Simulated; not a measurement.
# MgZnTe2 (ordered alloy on rocksalt lattice): maximally localised Wannier functions, part 2 of 4

Where do the localised orbitals of MgZnTe2 (ordered alloy on rocksalt lattice) sit, how far are they spread, and how do the settings change that? Plan: PBE, anion s p, 6×6×6; PBE, anion s p, 4×4×4; PBE, anion p, 6×6×6; PBE, metal d and anion p, 6×6×6; PBE, metal d and anion p, disentangled, 6×6×6; PBE, metal d, 6×6×6; r2SCAN, anion s p, 6×6×6; r2SCAN, metal d and anion p, 6×6×6 (level, trial orbitals, Wannier mesh).

Plane waves, PAW; no spin-orbit coupling unless a run is so named.

**4. PBE, anion p, 6×6×6**

The input, input.yaml:

```yaml
crystal:
  lattice:
    - [2.065499632, 1.1925167686, 6.7785806062]
    - [-2.065499632, 1.1925167686, 6.7785806062]
    - [0.0, -2.3850335371, 6.7785806062]
  atoms:
    - { symbol: Mg, position: [1.0, 0.0, 0.0] }
    - { symbol: Zn, position: [0.5, 0.5, 0.5] }
    - { symbol: Te, position: [0.2465438961, 0.2465438961, 0.2465438961] }
    - { symbol: Te, position: [0.7534561039, 0.7534561039, 0.7534561039] }
kpoints:
  mp_grid: { grid: [6, 6, 6] }
  band_path:
    path:
      - [[0.0, 0.0, 0.0], [0.5, 0.5, 0.5], [0.8127004367876, 0.1872995632124, 0.5]]
      - [[0.5, -0.1872995632124, 0.1872995632124], [0.5, -1.381763929799e-16, -1.220581455311e-16], [0.0, 0.0, 0.0], [0.3436497816062, -0.3436497816062, -8.537906489485e-18]]
      - [[0.6563502183938, -1.120811327105e-16, 0.3436497816062], [0.5, -6.915329105564e-17, 0.5], [0.0, 0.0, 0.0]]
    npoints: 10
hamiltonian:
  xc: pbe
scf:
  occupations: { method: fermi_dirac, width: 0.02 }
  n_extra_bands: 6
output:
  forces: false
  stress: false
  eigenvalues: true
  wannier:
    kmesh: [6, 6, 6]
    projections: [{ species: Te, l: p, shell: 5 }]
    minimise: true
    write_hr: true
    conv_tol: 1.0e-08
    max_iter: 3000
```

Launch:

```console
> dft run input.yaml --threads 4 --pin off --max-ram 3686MiB --backend cpu --events-out ev --progress --plain --runs-dir out
```

What it wrote:

```text
Warning: RAYON_NUM_THREADS=4 ignored (pool sized by the plan → 4); use --threads N
basis.fft_grid_basis auto: the FFT boxes are laid along the combinations [[1, 0, -1], [0, 1, -1], [0, 0, 1]] of the cell's own vectors, 4.131, 4.131 and 7.186 Å long. The dense box has 30×30×50 points. Along the cell's own vectors, as sized, it would have 50×50×50, 2.78 times as many. Of the 12 symmetry operations that the crystal satisfies within crystal.symmetry.tolerance (time reversal apart; of a slab, those that keep its plane) the dense box along the cell's own vectors carries 12, and the one as laid loses 8 of those. basis.fft_grid_basis: typed keeps the cell's own vectors: state it where this run's energies or levels are differenced outside the engine with another run's, or held beside a run that keeps those vectors.
scf.n_extra_bands = 6 over 27 filled bands (N_el = 54.0): the run solves 33 bands
[... 10 set-up lines as earlier in the session ...]
Crystal: 4 atoms, lattice volume = 100.180 Å³
Basis set: ecut = 420 eV, 1925 PW (Γ), FFT grids on a1−a3, a2−a3, a3
Bands: 33, of which v1, the nominal top of the filled ones, is band 27 counted from 1 (26 counted from 0)
[... 2 set-up lines as earlier in the session ...]
k-points: 32 of 216
[... 10 set-up lines as earlier in the session ...]
SCF iter   1: F=—  HF=-19204.566594 eV  |F-HF|=—  |Δ(HF+E_count)|=         —  Δρ=1.09e-3  dr2=1.31e-3  ethr=1.77e-3  ⟨swp⟩=7.7  Hψ=4880  notcnv=0  defer=1
preconditioner: auto → Kerker (q_TF=auto, 2.461 Å⁻¹)  [metal: Δε(μ)=0.024 eV  Ē_g=9.687 eV  σ=0.020 eV  W_gap=0.28  n_scr=28 (ndim 8)  ℏωp=18.9 eV  f_vac=0.000  D(μ)=1.86/eV (n_scr^D=8)]
SCF iter   2: F=—  HF=-19204.564207 eV  |F-HF|=—  |Δ(HF+E_count)|=   2.39e-3  Δρ=8.39e-4  dr2=1.20e-3  ethr=2.43e-6  ⟨swp⟩=3.0  Hψ=2613  notcnv=0  defer=39
SCF iter   3: F=—  HF=-19204.564147 eV  |F-HF|=—  |Δ(HF+E_count)|=   6.02e-5  Δρ=4.48e-4  dr2=3.55e-4  ethr=2.22e-6  ⟨swp⟩=2.2  Hψ=1442  notcnv=0  defer=39
SCF iter   4: F=—  HF=-19204.564241 eV  |F-HF|=—  |Δ(HF+E_count)|=   9.44e-5  Δρ=2.39e-4  dr2=6.31e-5  ethr=6.57e-7  ⟨swp⟩=2.1  Hψ=1712  notcnv=0  defer=39
SCF iter   5: F=—  HF=-19204.564205 eV  |F-HF|=—  |Δ(HF+E_count)|=   3.62e-5  Δρ=1.58e-4  dr2=2.23e-5  ethr=1.17e-7  ⟨swp⟩=2.1  Hψ=1401  notcnv=0  defer=39
SCF iter   6: F=—  HF=-19204.564194 eV  |F-HF|=—  |Δ(HF+E_count)|=   1.08e-5  Δρ=3.24e-5  dr2=1.41e-6  ethr=4.13e-8  ⟨swp⟩=2.0  Hψ=1754  notcnv=0  defer=39
SCF iter   7: F=-19204.564195 eV  HF=-19204.564195 eV  |F-HF|=3.33e-9  |Δ(HF+E_count)|=   4.91e-7  Δρ=6.15e-6  dr2=3.48e-8  ethr=1.85e-10  ⟨swp⟩=6.9  Hψ=4521  notcnv=0
SCF 1 converged in 7 iterations: F = -19204.564195 eV  dr2 = 3.48e-8
NSCF: frozen V_eff on 73 k-points
NSCF: frozen V_eff on 35 k-points
the Wannier pass solved 35 of the 216 points of its mesh, and has the states at the others by symmetry: states obtained by the crystal's operations at points that were solved too leave a residual of 3.06e-13 eV (read by the count's bands and the next), within 8.33e-6 eV
NSCF: frozen V_eff on 35 k-points
the Wannier pass solved 35 of the 216 points of its mesh, and has the states at the others by symmetry: states obtained by the crystal's operations at points that were solved too leave a residual of 4.65e-13 eV (read by the count's bands and the next), within 8.33e-6 eV
SCF converged after 7 iterations
Free energy (F): -19204.564195 eV
Harris-Foulkes:  -19204.564195 eV  (|F-HF|=3.33e-9)
Internal energy: -19204.562016 eV  (E = F + TS)
E sigma→0 (E₀):  -19204.563105 eV
Entropy (-TS):   -0.002179 eV (-0.545 meV/atom)
Fermi energy:    8.596888 eV
--- Per-component energies (eV) ---
  E_band       = -809.232722
  E_kinetic    = 568.479753
  E_local      = -5649.821498  (includes V_loc(G=0)·N_el)
  E_nonlocal   = 91.220423
  E_hartree    = 2834.579787
  E_xc         = -414.399963
  E_vxc        = -297.325647  (∫ρ·V_xc dr)
  E_paw        = -11448.326862  (= ΣΔE_a)
  E_vpaw       = -1190.951596  (= ΣTr[D̂ρ^β])
  E_aug_tail   = -0.000747  (compensation charges beyond the density's cutoff)
  E_ewald      = -5186.292909
  E_smearing   = -0.002179  (= −TS)
  E_closure    = -0.000000  (closes the sum)
  Σ components = -19204.564195   (vs F -19204.564195, Δ=0.00e0)
--- Band table (eV; the first three rows and the last of 32) ---
  k-point 0: bands = ["-67.5725", "-34.3266", "-34.3266", "-34.3257", "-27.5092", "-27.5092", "-27.5091", "-27.5091", "-27.5020", "-27.5020", "-27.4999", "-27.4996", "-27.4996", "-27.4990", "-3.3530", "-2.0197", "1.6256", "1.6256", "1.6364", "1.7572", "1.7572", "3.1651", "8.2839", "8.2839", "8.4035", "8.4243", "8.4243", "9.9022", "11.6470", "12.6413", "12.6413", "13.9572", "14.9224"]
  k-point 1: bands = ["-67.5725", "-34.3268", "-34.3266", "-34.3257", "-27.5095", "-27.5091", "-27.5090", "-27.5087", "-27.5019", "-27.5015", "-27.5000", "-27.4994", "-27.4994", "-27.4987", "-3.1182", "-1.9287", "1.6369", "1.6410", "1.6870", "1.7519", "1.7594", "3.4503", "6.5396", "6.9009", "7.8074", "8.1797", "8.2202", "10.8586", "11.8205", "13.3175", "13.4199", "13.9789", "14.1958"]
  k-point 2: bands = ["-67.5725", "-34.3272", "-34.3268", "-34.3257", "-27.5098", "-27.5093", "-27.5085", "-27.5080", "-27.5019", "-27.5006", "-27.5004", "-27.4991", "-27.4984", "-27.4979", "-2.5111", "-1.7694", "1.6467", "1.6719", "1.7277", "1.7786", "1.7858", "4.0005", "4.9658", "5.1032", "7.1634", "7.5262", "7.7043", "9.8978", "11.2309", "13.4526", "14.2525", "14.5175", "14.9189"]
  k-point 31: bands = ["-67.5725", "-34.3266", "-34.3266", "-34.3257", "-27.5093", "-27.5093", "-27.5090", "-27.5090", "-27.5013", "-27.5013", "-27.5003", "-27.5003", "-27.4995", "-27.4995", "-2.9583", "-2.6387", "1.6267", "1.6267", "1.6924", "1.7572", "1.7572", "4.8612", "5.4268", "8.1674", "8.1674", "8.4996", "8.4996", "11.4794", "11.9189", "13.3239", "13.3239", "14.1644", "14.3095"]
Wannier search: line search 1 of at most 3000: gauge-dependent spread (as the search counts it) 0.5275452 Å², largest recent change 3.8e-2 Å² and fall left 1.4e-5 Å² against conv_tol 1.0e-8 Å², 0 stops escaped
```

Run time: 15 s. Hardware: 4 threads of Arm Neoverse N1, shared host; peak memory 0.58 GiB.

wannier.win names the bands that the functions span: combinations of 22-28 (counted from 1; 27 are filled by count, though the bands overlap). Combinations are drawn from entangled bands, so such a model needn't follow any one band.

The head of wannier.spreads.toml:

```toml
omega_i_ang2 = 21.500604021324094
omega_d_ang2 = 0.005660497850482045
omega_od_ang2 = 0.521361810941837
omega_total_ang2 = 22.027626330116412
least_projectability = 0.7252202632798419
b_vectors_match_mmn = true
n_iter = 29
converged = true
rejected_fitted_steps = 1
```

The functions (centres in Å, on-site energies from the highest level of the last filled band):

| n | x | y | z | spread (Å²) | on-site (eV) | nearest atoms | distance (Å) |
| --- | --- | --- | --- | --- | --- | --- | --- |
| 1 | -0.005 | -0.003 | 5.022 | 3.840 | -2.504 | Te3 | 0.01 |
| 2 | 0.032 | -0.043 | 4.957 | 3.587 | -2.497 | Te3 | 0.08 |
| 3 | -0.024 | 0.047 | 4.957 | 3.586 | -2.498 | Te3 | 0.08 |
| 4 | -0.005 | 0.003 | 15.314 | 3.840 | -2.504 | Te4 | 0.01 |
| 5 | 0.031 | 0.043 | 15.378 | 3.587 | -2.497 | Te4 | 0.08 |
| 6 | -0.024 | -0.047 | 15.378 | 3.586 | -2.497 | Te4 | 0.08 |

The largest hoppings ⟨m, 0|H|n, R⟩, one of each Hermitian pair (signs follow the phases of the functions):

| m | n | R | distance (Å) | t (eV) |
| --- | --- | --- | --- | --- |
| 3 | 3 | 1 0 -1 | 4.13 | 0.667 |
| 6 | 6 | 0 1 -1 | 4.13 | 0.666 |
| 5 | 5 | 1 -1 0 | 4.13 | 0.653 |
| 2 | 2 | 1 -1 0 | 4.13 | 0.652 |
| 4 | 1 | 1 1 0 | 4.04 | 0.558 |
| 4 | 1 | 1 0 1 | 4.04 | 0.519 |
| 4 | 1 | 0 1 1 | 4.04 | 0.519 |
| 5 | 6 | 1 0 -1 | 4.03 | 0.457 |

Interpolated bands at the corners of the path, eV from the highest level of the last filled band:

| point | e1 | e2 | e3 | e4 | e5 | e6 |
| --- | --- | --- | --- | --- | --- | --- |
| Γ | -5.45 | -0.33 | -0.33 | -0.21 | -0.19 | -0.19 |
| T | -3.75 | -3.18 | -0.44 | -0.44 | -0.11 | -0.11 |
| H_2 | -5.03 | -4.26 | -3.32 | -3.08 | -1.58 | -1.45 |
| H_0 | -5.03 | -4.26 | -3.32 | -3.09 | -1.57 | -1.45 |
| L | -4.96 | -4.39 | -2.70 | -2.27 | -1.71 | -1.11 |
| Γ | -5.45 | -0.33 | -0.33 | -0.21 | -0.19 | -0.19 |
| S_0 | -5.03 | -4.07 | -3.73 | -2.86 | -1.85 | -1.34 |
| S_2 | -5.03 | -4.07 | -3.73 | -2.86 | -1.85 | -1.34 |
| F | -5.52 | -4.51 | -2.15 | -2.14 | -0.36 | -0.34 |
| Γ | -5.45 | -0.33 | -0.33 | -0.21 | -0.19 | -0.19 |

Along the path each interpolated band stays within 0.10, 0.11, 0.10, 0.05, 0.05, 0.04 eV of the nearest computed level, from the lowest band up.

**5. PBE, metal d and anion p, 6×6×6**

Changes to input.yaml since step 4:

```diff
@@ -29,3 +29,3 @@
     kmesh: [6, 6, 6]
-    projections: [{ species: Te, l: p, shell: 5 }]
+    projections: [{ species: Zn, l: d, shell: 3 }, { species: Te, l: p, shell: 5 }]
     minimise: true
@@ -34 +34,5 @@
     max_iter: 3000
+  write_density: true
+  write_potential: true
+  elf: true
+  volumetric_format: npy
```

Launch:

```console
> dft run input.yaml --threads 4 --pin off --max-ram 3686MiB --backend cpu --events-out ev --progress --plain --runs-dir out
```

What it wrote:

```text
Warning: RAYON_NUM_THREADS=4 ignored (pool sized by the plan → 4); use --threads N
basis.fft_grid_basis auto: the FFT boxes are laid along the combinations [[1, -1, 0], [0, 1, 0], [0, -1, 1]] of the cell's own vectors, 4.131, 7.186 and 4.131 Å long. The dense box has 30×50×30 points. Along the cell's own vectors, as sized, it would have 50×50×50, 2.78 times as many. Of the 12 symmetry operations that the crystal satisfies within crystal.symmetry.tolerance (time reversal apart; of a slab, those that keep its plane) the dense box along the cell's own vectors carries 12, and the one as laid loses 8 of those. basis.fft_grid_basis: typed keeps the cell's own vectors: state it where this run's energies or levels are differenced outside the engine with another run's, or held beside a run that keeps those vectors. Those combinations have planes normal to reciprocal vector 3, as the cell's own vectors have. Each planar average written beside output.write_density, output.write_potential has a row for each plane of the box: 30. The volumetric files lie along those combinations, not along the cell's own vectors: a cube or XSF file states them, and fields.json those of NumPy files.
scf.n_extra_bands = 6 over 27 filled bands (N_el = 54.0): the run solves 33 bands
[... 10 set-up lines as earlier in the session ...]
Crystal: 4 atoms, lattice volume = 100.180 Å³
Basis set: ecut = 420 eV, 1925 PW (Γ), FFT grids on a1−a2, a2, −a2+a3
Bands: 33, of which v1, the nominal top of the filled ones, is band 27 counted from 1 (26 counted from 0)
[... 2 set-up lines as earlier in the session ...]
k-points: 32 of 216
[... 10 set-up lines as earlier in the session ...]
SCF iter   1: F=—  HF=-19204.566548 eV  |F-HF|=—  |Δ(HF+E_count)|=         —  Δρ=1.09e-3  dr2=1.32e-3  ethr=1.77e-3  ⟨swp⟩=7.7  Hψ=4871  notcnv=0  defer=1
preconditioner: auto → Kerker (q_TF=auto, 2.461 Å⁻¹)  [metal: Δε(μ)=0.024 eV  Ē_g=9.687 eV  σ=0.020 eV  W_gap=0.28  n_scr=28 (ndim 8)  ℏωp=18.9 eV  f_vac=0.000  D(μ)=1.86/eV (n_scr^D=8)]
SCF iter   2: F=—  HF=-19204.564203 eV  |F-HF|=—  |Δ(HF+E_count)|=   2.34e-3  Δρ=8.44e-4  dr2=1.19e-3  ethr=2.45e-6  ⟨swp⟩=3.0  Hψ=2608  notcnv=0  defer=39
SCF iter   3: F=—  HF=-19204.564147 eV  |F-HF|=—  |Δ(HF+E_count)|=   5.60e-5  Δρ=4.44e-4  dr2=3.44e-4  ethr=2.20e-6  ⟨swp⟩=2.2  Hψ=1443  notcnv=0  defer=39
SCF iter   4: F=—  HF=-19204.564247 eV  |F-HF|=—  |Δ(HF+E_count)|=   9.98e-5  Δρ=2.74e-4  dr2=6.45e-5  ethr=6.37e-7  ⟨swp⟩=2.2  Hψ=1677  notcnv=0  defer=39
SCF iter   5: F=—  HF=-19204.564207 eV  |F-HF|=—  |Δ(HF+E_count)|=   4.03e-5  Δρ=1.60e-4  dr2=2.41e-5  ethr=1.19e-7  ⟨swp⟩=2.0  Hψ=1338  notcnv=0  defer=39
SCF iter   6: F=—  HF=-19204.564194 eV  |F-HF|=—  |Δ(HF+E_count)|=   1.24e-5  Δρ=3.41e-5  dr2=1.49e-6  ethr=4.46e-8  ⟨swp⟩=2.0  Hψ=1781  notcnv=0  defer=39
SCF iter   7: F=-19204.564195 eV  HF=-19204.564195 eV  |F-HF|=1.29e-9  |Δ(HF+E_count)|=   5.77e-7  Δρ=6.99e-6  dr2=4.16e-8  ethr=1.85e-10  ⟨swp⟩=7.0  Hψ=4532  notcnv=0
SCF 1 converged in 7 iterations: F = -19204.564195 eV  dr2 = 4.16e-8
NSCF: frozen V_eff on 73 k-points
NSCF: frozen V_eff on 35 k-points
the Wannier pass solved 35 of the 216 points of its mesh, and has the states at the others by symmetry: states obtained by the crystal's operations at points that were solved too leave a residual of 3.15e-13 eV (read by the count's bands and the next), within 8.33e-6 eV
NSCF: frozen V_eff on 35 k-points
the Wannier pass solved 35 of the 216 points of its mesh, and has the states at the others by symmetry: states obtained by the crystal's operations at points that were solved too leave a residual of 3.08e-13 eV (read by the count's bands and the next), within 8.33e-6 eV
SCF converged after 7 iterations
Free energy (F): -19204.564195 eV
Harris-Foulkes:  -19204.564195 eV  (|F-HF|=1.29e-9)
Internal energy: -19204.562016 eV  (E = F + TS)
E sigma→0 (E₀):  -19204.563105 eV
Entropy (-TS):   -0.002179 eV (-0.545 meV/atom)
Fermi energy:    8.596895 eV
--- Per-component energies (eV) ---
  E_band       = -809.231282
  E_kinetic    = 568.479864
  E_local      = -5649.820203  (includes V_loc(G=0)·N_el)
  E_nonlocal   = 91.220285
  E_hartree    = 2834.578531
  E_xc         = -414.399993
  E_vxc        = -297.325692  (∫ρ·V_xc dr)
  E_paw        = -11448.326844  (= ΣΔE_a)
  E_vpaw       = -1190.951738  (= ΣTr[D̂ρ^β])
  E_aug_tail   = -0.000747  (compensation charges beyond the density's cutoff)
  E_ewald      = -5186.292909
  E_smearing   = -0.002179  (= −TS)
  E_closure    = 0.000000  (closes the sum)
  Σ components = -19204.564195   (vs F -19204.564195, Δ=0.00e0)
--- Band table (eV; the first three rows and the last of 32) ---
  k-point 0: bands = ["-67.5725", "-34.3266", "-34.3266", "-34.3257", "-27.5092", "-27.5092", "-27.5091", "-27.5091", "-27.5019", "-27.5019", "-27.4998", "-27.4995", "-27.4995", "-27.4990", "-3.3529", "-2.0197", "1.6256", "1.6256", "1.6364", "1.7572", "1.7572", "3.1651", "8.2839", "8.2839", "8.4035", "8.4243", "8.4243", "9.9022", "11.6470", "12.6413", "12.6413", "13.9572", "14.9224"]
  k-point 1: bands = ["-67.5725", "-34.3268", "-34.3266", "-34.3257", "-27.5094", "-27.5090", "-27.5089", "-27.5087", "-27.5019", "-27.5014", "-27.4999", "-27.4994", "-27.4993", "-27.4987", "-3.1182", "-1.9287", "1.6369", "1.6411", "1.6870", "1.7519", "1.7594", "3.4503", "6.5396", "6.9009", "7.8075", "8.1797", "8.2202", "10.8586", "11.8205", "13.3175", "13.4199", "13.9789", "14.1958"]
  k-point 2: bands = ["-67.5725", "-34.3272", "-34.3268", "-34.3257", "-27.5098", "-27.5092", "-27.5085", "-27.5080", "-27.5018", "-27.5006", "-27.5003", "-27.4991", "-27.4984", "-27.4979", "-2.5111", "-1.7694", "1.6467", "1.6719", "1.7277", "1.7787", "1.7859", "4.0005", "4.9658", "5.1032", "7.1634", "7.5262", "7.7043", "9.8978", "11.2309", "13.4526", "14.2525", "14.5175", "14.9189"]
  k-point 31: bands = ["-67.5725", "-34.3266", "-34.3266", "-34.3257", "-27.5093", "-27.5093", "-27.5089", "-27.5089", "-27.5012", "-27.5012", "-27.5002", "-27.5002", "-27.4994", "-27.4994", "-2.9583", "-2.6386", "1.6268", "1.6268", "1.6924", "1.7572", "1.7572", "4.8612", "5.4268", "8.1674", "8.1674", "8.4996", "8.4996", "11.4794", "11.9189", "13.3239", "13.3239", "14.1644", "14.3095"]
Wannier search: line search 1 of at most 3000: gauge-dependent spread (as the search counts it) 0.7406529 Å², largest recent change 7.6e-2 Å² and fall left 3.0e-5 Å² against conv_tol 1.0e-8 Å², 0 stops escaped
Wannier search: line search 100 of at most 3000: gauge-dependent spread (as the search counts it) 0.7401434 Å², largest recent change 3.7e-8 Å² and fall left 7.8e-10 Å² against conv_tol 1.0e-8 Å², 3 stops escaped
WARN: <dir> 374 periodic images of 344 elements of H(R) lie 4.88e-4 to 1.95e-3 Å beyond their element's nearest image, near the 9.77e-4 Å window within which an element is shared among its images; whether they share it moves the interpolated H(k) by 5.2e-3 eV (Frobenius norm, root mean square over the Brillouin zone); at the model's own mesh points H(k) does not change
```

Wall time 18 s (4 threads of Arm Neoverse N1, shared host); peak memory 0.66 GiB.

wannier.win, as written (k points left out):

```
! dft wannier90 interface
! projections by site (counted from 0) and shell: 1 3D, 2 5P, 3 5P
! states of the run's bands (counted from 1): 17-21, combinations of 22-28
! their least projectability: 0.7288
num_bands = 11
num_wann  = 11
num_iter  = 2000
conv_tol = 1e-8
conv_window = 5
guiding_centres = true
write_hr = true

begin unit_cell_cart
Ang
  2.0654996320176617  1.1925167685731362  6.778580606197068
  -2.0654996320176617  1.1925167685731362  6.778580606197068
  0.0  -2.3850335370962727  6.778580606205864
end unit_cell_cart

begin atoms_frac
Mg  1.0  0.0  0.0
Zn  0.5  0.5  0.5
Te  0.2465438961  0.2465438961  0.2465438961
Te  0.7534561039  0.7534561039  0.7534561039
end atoms_frac

mp_grid = 6 6 6
```

wannier.win names the bands that the functions span: 17-21, combinations of 22-28 (counted from 1; 27 are filled by count, though the bands overlap). Combinations are drawn from entangled bands, so such a model needn't follow any one band.

The head of wannier.spreads.toml:

```toml
omega_i_ang2 = 22.082446013497908
omega_d_ang2 = 0.004105739142937629
omega_od_ang2 = 0.7360373758478086
omega_total_ang2 = 22.822589128488655
least_projectability = 0.7287908820681525
b_vectors_match_mmn = true
n_iter = 117
converged = true
rejected_fitted_steps = 2
```

The functions (centres in Å, on-site energies from the highest level of the last filled band):

| n | x | y | z | spread (Å²) | on-site (eV) | nearest atoms | distance (Å) |
| --- | --- | --- | --- | --- | --- | --- | --- |
| 1 | 0.000 | 0.000 | 10.168 | 0.330 | -6.840 | Zn2 | 0.00 |
| 2 | 0.000 | 0.000 | 10.168 | 0.520 | -6.690 | Zn2 | 0.00 |
| 3 | 0.000 | 0.000 | 10.168 | 0.520 | -6.690 | Zn2 | 0.00 |
| 4 | 0.000 | 0.000 | 10.168 | 0.328 | -6.841 | Zn2 | 0.00 |
| 5 | 0.000 | 0.000 | 10.168 | 0.330 | -6.840 | Zn2 | 0.00 |
| 6 | 0.002 | 0.000 | 5.060 | 3.638 | -2.591 | Te3 | 0.05 |
| 7 | -0.032 | -0.027 | 4.985 | 3.382 | -2.587 | Te3 | 0.05 |
| 8 | 0.029 | 0.027 | 4.985 | 3.379 | -2.590 | Te3 | 0.05 |
| 9 | 0.002 | 0.001 | 15.276 | 3.638 | -2.591 | Te4 | 0.05 |
| 10 | -0.023 | 0.034 | 15.351 | 3.380 | -2.589 | Te4 | 0.05 |
| 11 | 0.020 | -0.036 | 15.351 | 3.380 | -2.589 | Te4 | 0.05 |

The largest hoppings ⟨m, 0|H|n, R⟩, one of each Hermitian pair (signs follow the phases of the functions):

| m | n | R | distance (Å) | t (eV) |
| --- | --- | --- | --- | --- |
| 8 | 8 | 0 1 -1 | 4.13 | 0.702 |
| 11 | 11 | 1 0 -1 | 4.13 | 0.662 |
| 10 | 10 | 1 -1 0 | 4.13 | 0.652 |
| 7 | 7 | 1 -1 0 | 4.13 | 0.578 |
| 9 | 6 | 1 1 0 | 4.11 | 0.521 |
| 9 | 6 | 0 1 1 | 4.11 | 0.514 |
| 9 | 6 | 1 0 1 | 4.11 | 0.512 |
| 2 | 7 | 1 0 0 | 2.83 | 0.489 |
| 11 | 3 | 0 0 1 | 2.84 | -0.474 |
| 7 | 7 | 1 0 -1 | 4.13 | 0.448 |
| 3 | 8 | 0 0 1 | 2.85 | 0.439 |
| 10 | 11 | 0 1 -1 | 4.05 | -0.435 |
| 9 | 6 | 0 0 1 | 4.18 | 0.430 |
| 9 | 6 | 1 0 0 | 4.18 | 0.425 |

Interpolated bands at the corners of the path, eV from the highest level of the last filled band (the lowest 3 left out):

| point | e4 | e5 | e6 | e7 | e8 | e9 | e10 | e11 |
| --- | --- | --- | --- | --- | --- | --- | --- | --- |
| Γ | -6.85 | -6.85 | -5.45 | -0.33 | -0.33 | -0.21 | -0.19 | -0.19 |
| T | -6.85 | -6.85 | -3.75 | -3.18 | -0.44 | -0.44 | -0.11 | -0.11 |
| H_2 | -6.83 | -6.83 | -5.03 | -4.26 | -3.32 | -3.09 | -1.58 | -1.45 |
| H_0 | -6.83 | -6.83 | -5.03 | -4.26 | -3.32 | -3.09 | -1.58 | -1.45 |
| L | -6.82 | -6.77 | -4.96 | -4.39 | -2.70 | -2.27 | -1.71 | -1.11 |
| Γ | -6.85 | -6.85 | -5.45 | -0.33 | -0.33 | -0.21 | -0.19 | -0.19 |
| S_0 | -6.84 | -6.83 | -5.03 | -4.07 | -3.73 | -2.86 | -1.85 | -1.34 |
| S_2 | -6.84 | -6.83 | -5.03 | -4.07 | -3.73 | -2.86 | -1.85 | -1.34 |
| F | -6.82 | -6.74 | -5.52 | -4.51 | -2.15 | -2.14 | -0.36 | -0.34 |
| Γ | -6.85 | -6.85 | -5.45 | -0.33 | -0.33 | -0.21 | -0.19 | -0.19 |

Along the path each interpolated band stays within 0.00, 0.00, 0.00, 0.00, 0.00, 0.09, 0.11, 0.09, 0.05, 0.05, 0.03 eV of the nearest computed level, from the lowest band up.

(Continued in part 3 of 4.)
